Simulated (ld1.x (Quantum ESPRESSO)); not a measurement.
# Pseudopotential generation for Hg: PAW, PBE

Task: generate the file, and judge it by its errors in other configurations, its logarithmic derivatives, its ghosts and its cutoff.

Method: ld1.x (Quantum ESPRESSO) 7.5, PBE, scalar-relativistic.

### Step 1. Settings

Typed settings, in words:

| Property | Result |
| --- | --- |
| element | mercury (Hg, Z = 80) |
| type | PAW |
| frozen core | [Kr] 4d10 4f14 |
| valence charge | 20 |
| reference configuration | 5s2 5p6 5d10 6s2 6p0 |
| partial waves | 5s (bound): rcut 1.15, rcutus 1.30 bohr; 6s (bound): rcut 1.15, rcutus 1.30 bohr; 5p (bound): rcut 1.90, rcutus 2.00 bohr; 6p (bound, empty): rcut 1.90, rcutus 2.00 bohr; 5d (bound): rcut 2.10, rcutus 2.35 bohr; 5d channel at -0.4 Ry: rcut 2.10, rcutus 2.35 bohr |
| local potential | all-electron potential smoothed inside 1.35 bohr (lloc = -1) |
| core correction | Bessel-smoothed model core inside 1.25 bohr |
| augmentation charge | PSQ, inside the norm-conserving radii |

An earlier all-electron run gives the scale for the radii.

All-electron outer shells of the reference configuration (PBE, scalar-relativistic, ld1.x):

```json
{"shell": "4d", "level (eV)": "-348.74", "outermost node (bohr)": "0.20", "outermost maximum (bohr)": "0.40"}
{"shell": "5s", "level (eV)": "-118.18", "outermost node (bohr)": "0.47", "outermost maximum (bohr)": "0.82"}
{"shell": "4f", "level (eV)": "-95.89", "outermost node (bohr)": "–", "outermost maximum (bohr)": "0.37"}
{"shell": "5p", "level (eV)": "-66.52", "outermost node (bohr)": "0.51", "outermost maximum (bohr)": "0.93"}
{"shell": "5d", "level (eV)": "-9.86", "outermost node (bohr)": "0.55", "outermost maximum (bohr)": "1.17"}
{"shell": "6s", "level (eV)": "-6.82", "outermost node (bohr)": "1.08", "outermost maximum (bohr)": "2.21"}
{"shell": "6p", "level (eV)": "-1.05", "outermost node (bohr)": "1.28", "outermost maximum (bohr)": "3.34"}
```

### Step 2. Generation

Hg.in

```
 &input
   title='Hg', zed=80., rel=1, dft='PBE', iswitch=3,
   config='[Xe] 4f14 5d10 6s2 6p0',
   nld=3, rlderiv=2.55, eminld=-11.0, emaxld=5.0, deld=0.04
 /
 &inputp
   pseudotype=3, lpaw=.true., tm=.true., lloc=-1, rcloc=1.35,
   nlcc=.true., new_core_ps=.true., rcore=1.25,
   which_augfun='PSQ', rmatch_augfun_nc=.true.,
   file_pseudopw='Hg.UPF', file_wfcaegen='ae.wfc', file_wfcncgen='nc.wfc', file_beta='beta', file_chi='chi', file_wfcusgen='us.wfc'
 /
6
5S  1  0   2.00   0.00  1.15  1.30  0.0
6S  2  0   2.00   0.00  1.15  1.30  0.0
5P  2  1   6.00   0.00  1.90  2.00  0.0
6P  3  1   0.00   0.00  1.90  2.00  0.0
5D  3  2  10.00   0.00  2.10  2.35  0.0
5D  3  2   0.00  -0.40  2.10  2.35  0.0
 &test
   configts(1)='5s2 5p6 5d10 6s2 6p0'
 /
```

Run with:

```bash
$ ld1.x < Hg.in > Hg.out
```

What the program wrote to Hg.out (without the banner and most projector matrices):

```text
     Program LD1 v.7.5
     --------------------------- All-electron run ----------------------------

     Hg
     scalar relativistic calculation

     atomic number is 80.00
     dft =PBE   lsd =0 sic =0 latt =0  beta=0.20 tr2=1.0E-14
     Exchange-correlation= PBE
                           (   1   4   3   4   0   0   0)
     mesh =1279 r(mesh) =  98.78773 a.u. xmin = -7.00 dx = 0.01250
     1 Ry =  13.60569312 eV, c = 137.03599908

     n l     nl                  e(Ry)          e(Ha)          e(eV)
     1 0     1S 1( 2.00)     -6114.2189     -3057.1094    -83188.1858
     2 0     2S 1( 2.00)     -1083.6157      -541.8078    -14743.3425
     2 1     2P 1( 6.00)      -934.2430      -467.1215    -12711.0234
     3 0     3S 1( 2.00)      -257.1447      -128.5723     -3498.6314
     3 1     3P 1( 6.00)      -213.9981      -106.9990     -2911.5919
     4 0     4S 1( 2.00)       -56.5392       -28.2696      -769.2548
     4 1     4P 1( 6.00)       -42.3970       -21.1985      -576.8407
     3 2     3D 1(10.00)      -168.6586       -84.3293     -2294.7168
     5 0     5S 1( 2.00)        -8.6862        -4.3431      -118.1816
     5 1     5P 1( 6.00)        -4.8888        -2.4444       -66.5152
     4 2     4D 1(10.00)       -25.6322       -12.8161      -348.7442
     4 3     4F 1(14.00)        -7.0476        -3.5238       -95.8877
     5 2     5D 1(10.00)        -0.7247        -0.3624        -9.8601
     6 0     6S 1( 2.00)        -0.5010        -0.2505        -6.8165
     6 1     6P 1( 0.00)        -0.0769        -0.0384        -1.0459

     final scf error:  8.0E-15 reached in  36 iterations

     Etot =  -39245.432733 Ry,  -19622.716367 Ha, -533961.314250 eV

     Ekin =   44069.436886 Ry,   22034.718443 Ha,  599595.234369 eV
     Encl =  -97785.010459 Ry,  -48892.505229 Ha,-1330432.844334 eV
     Eh   =   15210.777881 Ry,    7605.388940 Ha,  206953.176010 eV
     Exc  =    -740.637041 Ry,    -370.318520 Ha,  -10076.880295 eV

     normalization and overlap integrals

     s(1S/1S) =  1.000000  <r> =   0.0166  <r2> =    0.0004  r(max) =   0.0102
     s(2S/2S) =  1.000000  <r> =   0.0699  <r2> =    0.0058  r(max) =   0.0589
     s(2P/2P) =  1.000000  <r> =   0.0633  <r2> =    0.0049  r(max) =   0.0488
     s(3S/3S) =  1.000000  <r> =   0.1806  <r2> =    0.0373  r(max) =   0.1662
     s(3P/3P) =  1.000000  <r> =   0.1821  <r2> =    0.0385  r(max) =   0.1662
     s(4S/4S) =  1.000000  <r> =   0.3992  <r2> =    0.1798  r(max) =   0.3746
     s(4P/4P) =  1.000000  <r> =   0.4254  <r2> =    0.2057  r(max) =   0.3938
     s(3D/3D) =  1.000000  <r> =   0.1650  <r2> =    0.0319  r(max) =   0.1361
     s(5S/5S) =  1.000000  <r> =   0.9014  <r2> =    0.9114  r(max) =   0.8232
     s(5P/5P) =  1.000000  <r> =   1.0396  <r2> =    1.2223  r(max) =   0.9328
     s(4D/4D) =  1.000000  <r> =   0.4489  <r2> =    0.2327  r(max) =   0.4037
     s(4F/4F) =  1.000000  <r> =   0.4825  <r2> =    0.2810  r(max) =   0.3653
     s(5D/5D) =  1.000000  <r> =   1.4992  <r2> =    2.6878  r(max) =   1.1682
     s(6S/6S) =  1.000000  <r> =   2.6974  <r2> =    8.3850  r(max) =   2.2100
     s(6P/6P) =  1.000000  <r> =   4.5917  <r2> =   25.5296  r(max) =   3.3383

     ------------------------ End of All-electron run ------------------------

     --------------------- Generating PAW atomic setup --------------------

      Generating local potential from pseudized AE potential:
      Matching radius rcloc =   1.3500

      Local pseudo, rcloc= 1.340 Estimated cut-off energy=    14.20 Ry

      Computing core charge for nlcc:

       r > 1.26 : true rho core
      Core charge pseudized with two Bessel functions
      Integrated core pseudo-charge :   3.57
      Wfc-us  5S rcutus= 1.307  Estimated cut-off energy=    31.70 Ry
      Wfc-us  6S rcutus= 1.307  Estimated cut-off energy=    61.40 Ry
      Wfc-us  5P rcutus= 2.000  Estimated cut-off energy=    22.30 Ry
      Wfc-us  6P rcutus= 2.000  Estimated cut-off energy=    41.52 Ry
      Wfc-us  5D rcutus= 2.323  Estimated cut-off energy=    22.11 Ry
      Wfc-us  5D rcutus= 2.323  Estimated cut-off energy=    26.74 Ry

     Required augmentation: PSQ   radius:    2.350000

     Q pseudized with Bessel functions
     Expected ecutrho=     259.5595 due to l1=  0   l2=  2

     Estimated PAW energy =-1011.313553 Ryd

     The PAW screened D coefficients
    24.70907     8.18375     0.00000     0.00000     0.00000     0.00000
     8.18375     2.74752     0.00000     0.00000     0.00000     0.00000
     0.00000     0.00000    -1.61286     2.37706     0.00000     0.00000
     0.00000     0.00000     2.37706     1.96315     0.00000     0.00000
     0.00000     0.00000     0.00000     0.00000    -0.44390    -0.19403
     0.00000     0.00000     0.00000     0.00000    -0.19403    -0.07974

     The PAW descreened D coefficients (US)
     0.39910    -0.57026     0.00000     0.00000     0.00000     0.00000
    -0.57026    -0.26546     0.00000     0.00000     0.00000     0.00000
     0.00000     0.00000    10.77824     0.37100     0.00000     0.00000
     0.00000     0.00000     0.37100    -3.62257     0.00000     0.00000
     0.00000     0.00000     0.00000     0.00000     6.04017     3.92106
     0.00000     0.00000     0.00000     0.00000     3.92106     2.32997

     ------------------- End of pseudopotential generation -------------------

     [... the all-electron block is printed once more ...]


     Computing logarithmic derivative in   2.55166
     Computing logarithmic derivative in   2.55166
     Computing the partial wave expansion
     R is outside the sphere for l=    0 j= 0.00
     R is outside the sphere for l=    0 j= 0.00
     R is outside the sphere for l=    1 j= 0.00
     R is outside the sphere for l=    1 j= 0.00
     R is outside the sphere for l=    2 j= 0.00
     R is outside the sphere for l=    2 j= 0.00

     ---------------------- Testing the pseudopotential ----------------------

     Hg
     scalar relativistic calculation

     atomic number is 80.00   valence charge is 20.00
     dft = SLA  PW   PBX  PBC   lsd =0 sic =0 latt =0  beta=0.20 tr2=1.0E-14
     mesh =1279 r(mesh) =  98.78773 xmin = -7.00 dx = 0.01250

     n l     nl             e AE (Ry)        e PS (Ry)    De AE-PS (Ry)
     1 0     5S   1( 2.00)       -8.68619       -8.68626        0.00007
     2 1     5P   1( 6.00)       -4.88878       -4.88881        0.00004
     3 2     5D   1(10.00)       -0.72470       -0.72470        0.00000
     2 0     6S   1( 2.00)       -0.50100       -0.50098       -0.00002
     3 1     6P   1( 0.00)       -0.07687       -0.07687       -0.00000

     eps = 6.8E-15  iter = 10

     Etot =  -39245.432733 Ry,  -19622.716367 Ha, -533961.314250 eV
     Etotps = -1011.313516 Ry,    -505.656758 Ha,  -13759.621344 eV

     Ekin =     512.636676 Ry,     256.318338 Ha,    6974.777293 eV
     Encl =   -1046.142260 Ry,    -523.071130 Ha,  -14233.490552 eV
     Ehrt =     262.828454 Ry,     131.414227 Ha,    3575.963295 eV
     Ecxc =    -740.636386 Ry,    -370.318193 Ha,  -10076.871379 eV
     (Ecc =      -5.658668 Ry,      -2.829334 Ha,     -76.990095 eV)

     ---------------------- End of pseudopotential test ----------------------
```

Run time: 2.1 s. Hardware: 1 thread of Neoverse-V1, shared host. This counts the later configuration tests of the new file too.

All-electron and pseudo partial waves u(r) = r·R(r), from the program's wave files:

```csv
r (bohr),6p AE,6p PS,6s AE,6s PS
0.118,0.0736,0.0369,-0.1347,-0.2054
0.235,-0.0436,0.1379,0.1014,-0.3774
0.353,-0.1097,0.2816,0.1859,-0.4944
0.470,-0.0235,0.4338,-0.0315,-0.5415
0.588,0.0898,0.5631,-0.2419,-0.5198
0.705,0.1622,0.6399,-0.3228,-0.4405
0.822,0.1836,0.6503,-0.2854,-0.3205
0.940,0.1637,0.5925,-0.1724,-0.1762
1.058,0.1170,0.4787,-0.0258,-0.0235
1.175,0.0566,0.3323,0.1242,0.1250
1.292,-0.0089,0.1767,0.2624,0.2625
1.410,-0.0746,0.0319,0.3821,0.3821
1.528,-0.1366,-0.0872,0.4793,0.4793
1.645,-0.1928,-0.1760,0.5542,0.5542
1.763,-0.2436,-0.2404,0.6101,0.6101
1.880,-0.2878,-0.2877,0.6485,0.6485
1.998,-0.3265,-0.3265,0.6726,0.6726
2.115,-0.3595,-0.3595,0.6845,0.6845
2.232,-0.3875,-0.3875,0.6868,0.6868
2.350,-0.4112,-0.4112,0.6813,0.6813
2.468,-0.4308,-0.4308,0.6695,0.6695
2.585,-0.4466,-0.4466,0.6531,0.6531
2.702,-0.4592,-0.4592,0.6330,0.6330
2.820,-0.4691,-0.4691,0.6102,0.6102
2.938,-0.4763,-0.4763,0.5854,0.5854
3.055,-0.4813,-0.4813,0.5597,0.5597
```

### Step 3. Testing the new file in other configurations

Hg.test.in

```
 &input
   title='Hg', zed=80., rel=1, dft='PBE', iswitch=2,
   config='[Xe] 4f14 5d10 6s2 6p0'
 /
 &test
   file_pseudo='Hg.UPF', nconf=8,
   configts(1)='5s2 5p6 5d10 6s2 6p0',
   configts(2)='5s2 5p6 5d10 6s1 6p0',
   configts(3)='5s2 5p6 5d10 6s0 6p0',
   configts(4)='5s2 5p6 5d9 6s0 6p0',
   configts(5)='5s2 5p6 5d9 6s2 6p0',
   configts(6)='5s2 5p6 5d10 6s0 6p2',
   configts(7)='5s2 5p6 5d10 6s1.5 6p0',
   configts(8)='5s2 5p6 5d10 6s1 6p1'
 /
```

Run with:

```bash
$ ld1.x < Hg.test.in > Hg.test.out
```

Hg.test.out, the pseudopotential blocks, each with the warnings that came before it:

```text
     ---------------------- Testing the pseudopotential ----------------------

     Hg
     scalar relativistic calculation

     atomic number is 80.00   valence charge is 20.00
     dft =SLA  PW   PBX  PBC   lsd =0 sic =0 latt =0  beta=0.20 tr2=1.0E-14
     mesh =1279 r(mesh) =  98.78773 xmin = -7.00 dx = 0.01250

     n l     nl             e AE (Ry)        e PS (Ry)    De AE-PS (Ry)
     1 0     5S   1( 2.00)       -8.68619       -8.68626        0.00007
     2 1     5P   1( 6.00)       -4.88878       -4.88881        0.00004
     3 2     5D   1(10.00)       -0.72470       -0.72470        0.00000
     2 0     6S   1( 2.00)       -0.50100       -0.50098       -0.00002
     3 1     6P   1( 0.00)       -0.07687       -0.07687       -0.00000

     eps = 8.0E-15  iter = 10

     Etot =  -39245.432733 Ry,  -19622.716367 Ha, -533961.314251 eV
     Etotps = -1011.313516 Ry,    -505.656758 Ha,  -13759.621344 eV

     Ekin =     512.636676 Ry,     256.318338 Ha,    6974.777298 eV
     Encl =   -1046.142260 Ry,    -523.071130 Ha,  -14233.490558 eV
     Ehrt =     262.828454 Ry,     131.414227 Ha,    3575.963295 eV
     Ecxc =    -740.636386 Ry,    -370.318193 Ha,  -10076.871379 eV
     (Ecc =      -5.658668 Ry,      -2.829334 Ha,     -76.990095 eV)

     ---------------------- End of pseudopotential test ----------------------

     Warning: n=2, l=1 expected 0 nodes, found 1
     ---------------------- Testing the pseudopotential ----------------------

     Hg
     [...]
     n l     nl             e AE (Ry)        e PS (Ry)    De AE-PS (Ry)
     1 0     5S   1( 2.00)       -9.35320       -9.36747        0.01427  !
     2 1     5P   1( 6.00)       -5.55824       -5.56635        0.00811  !
     3 2     5D   1(10.00)       -1.38485       -1.38941        0.00455
     2 0     6S   1( 1.00)       -1.08135       -1.08205        0.00069
     3 1     6P   1( 0.00)       -0.54743       -0.54920        0.00178

     eps = 9.2E-15  iter = 35

     Etot =  -39244.647215 Ry,  -19622.323607 Ha, -533950.626722 eV
     Etotps = -1010.527480 Ry,    -505.263740 Ha,  -13748.926789 eV
     dEtot_ae =       0.785519 Ry
     dEtot_ps =       0.786035 Ry,   Delta E=      -0.000516 Ry

     [...]
     ---------------------- End of pseudopotential test ----------------------

     ---------------------- Testing the pseudopotential ----------------------

     Hg
     [...]
     n l     nl             e AE (Ry)        e PS (Ry)    De AE-PS (Ry)
     1 0     5S   1( 2.00)      -10.09865      -10.11617        0.01752  !
     2 1     5P   1( 6.00)       -6.30509       -6.31390        0.00881  !
     3 2     5D   1(10.00)       -2.11540       -2.12189        0.00649  !
     2 0     6S   1( 0.00)       -1.71684       -1.71932        0.00249
     3 1     6P   1( 0.00)       -1.09195       -1.09840        0.00645  !

     eps = 9.1E-15  iter = 46

     Etot =  -39243.252559 Ry,  -19621.626280 Ha, -533931.651472 eV
     Etotps = -1009.130784 Ry,    -504.565392 Ha,  -13729.923771 eV
     dEtot_ae =       2.180174 Ry
     dEtot_ps =       2.182731 Ry,   Delta E=      -0.002557 Ry

     [...]
     ---------------------- End of pseudopotential test ----------------------
```

5 tests gave no usable energy difference (5s2 5p6 5d9 6s0 6p0; 5s2 5p6 5d9 6s2 6p0; 5s2 5p6 5d10 6s0 6p2; 5s2 5p6 5d10 6s1.5 6p0; others); the test run stopped with "negative rho".

Excitation and ionisation energies from 5s2 5p6 5d10 6s2 6p0, with the error of the potential. A star marks tests that logged a warning.

```tsv
valence configuration	charge	ΔE all-electron (eV)	error AE − PS (meV)
5s2 5p6 5d10 6s1 6p0 *	+1	10.688	-7.0
5s2 5p6 5d10 6s0 6p0	+2	29.663	-35
```

### Step 4. Scattering by logarithmic derivatives

Taken from the files of the generation run. The phase is arctan(r·u′/u) with u = r·R, unwrapped, with energies in Ry. A pole is an energy at which the radial function vanishes at the test radius. The pseudo phase is shifted by a multiple of π to meet the all-electron one at the reference energy. Levels narrower than the energy grid can be missing from the poles. Left out: p, where the overlap operator is not positive , so their phases aren't trusted. The last column is the largest difference on the grid between −1 and +1 Ry.

| channel | radius (bohr) | reference (Ry) | poles AE | poles PS | window around the reference with phases within 0.05 rad (Ry) | largest difference near zero (rad) |
| --- | --- | --- | --- | --- | --- | --- |
| s | 2.55 | -0.50 | -8.70, 1.47 | -8.70, 1.46 | below 4.5 | 0.001 |
| d | 2.55 | -0.72 | -0.42 | -3.14, -0.42 | -3.1 to 2.1 | 0.002 |

Phases (rad) along the scan:

```csv
E (Ry),d AE,d PS,s AE,s PS
-11.00,1.453,4.594,1.446,1.446
-10.52,1.450,4.592,1.443,1.443
-10.04,1.447,4.589,1.440,1.440
-9.56,1.444,4.586,1.435,1.435
-9.08,1.441,4.582,1.430,1.430
-8.60,1.437,4.579,-1.701,-1.701
-8.12,1.433,4.575,-1.716,-1.716
-7.64,1.429,4.571,-1.722,-1.722
-7.16,1.424,4.566,-1.729,-1.729
-6.68,1.419,4.560,-1.736,-1.736
-6.20,1.413,4.554,-1.744,-1.744
-5.72,1.407,4.548,-1.752,-1.752
-5.24,1.399,4.540,-1.763,-1.763
-4.76,1.390,4.531,-1.776,-1.776
-4.28,1.380,4.520,-1.791,-1.791
-3.80,1.367,4.507,-1.810,-1.810
-3.32,1.351,4.486,-1.836,-1.836
-2.84,1.329,1.333,-1.871,-1.871
-2.36,1.299,1.300,-1.924,-1.924
-1.88,1.246,1.247,-2.012,-2.012
-1.40,1.120,1.120,-2.192,-2.192
-0.92,0.057,0.057,-2.684,-2.684
-0.44,-1.557,-1.557,-3.777,-3.777
0.04,-1.729,-1.729,-4.346,-4.346
0.52,-1.821,-1.821,-4.549,-4.549
1.00,-1.916,-1.914,-4.650,-4.650
1.48,-2.055,-2.047,-4.713,-4.714
1.96,-2.327,-2.297,-4.761,-4.763
2.44,-2.977,-2.864,-4.803,-4.806
2.92,-3.845,-3.711,-4.845,-4.849
3.40,-4.263,-4.182,-4.892,-4.900
3.88,-4.445,-4.389,-4.953,-4.968
4.36,-4.543,-4.499,-5.043,-5.079
4.84,-4.605,-4.566,-5.203,-5.309
```

### Step 5. Plane-wave convergence, by spherical Bessel functions

This step uses the generator's waves and projectors in a separate script. Basis: spherical Bessel functions vanishing at 20 bohr, q² up to the cutoff; potential fixed at the reference.

No cutoffs are read. The overlap operator is not positive in p (lowest eigenvalue -0.324), so the test is not defined there. Ghost test: ghost state, bound below the all-electron valence or empty levels of the same l: d at -42.5 eV (p not tested).

### Step 6. What came out

| quantity | value |
| --- | --- |
| cutoffs | not determined |
| bound ghosts | d at -42.51 eV |
| largest test error (AE − PS) | -35 meV, for 5s2 5p6 5d10 6s0 6p0 (5 tests unsolved) |
| largest phase difference near zero energy, channels read | 0.002 rad |
| lowest eigenvalue of the overlap (Bessel basis) | -0.324 (p) |
| density cutoff estimated by the generator | 260 Ry |

**Reading.** It has a bound ghost (d), a state that the atom doesn't have, and that rules the file out. The overlap operator is not positive definite in p, so a plane-wave run would break down once the basis is large enough. By total energies transferability is fair where solved: the largest error is 35 meV on 29.7 eV, for 5s2 5p6 5d10 6s0 6p0. The test run broke off, so later configurations gave nothing; the verdict rests on few tests. No cutoffs are read. Near zero energy the phases of the channels with partial waves that could be evaluated agree within 0.002 rad. The pseudo curves have a pole with no partner nearby in the atom's: d at -3.14 Ry. These are tests on the free atom; a crystal test is still owed.
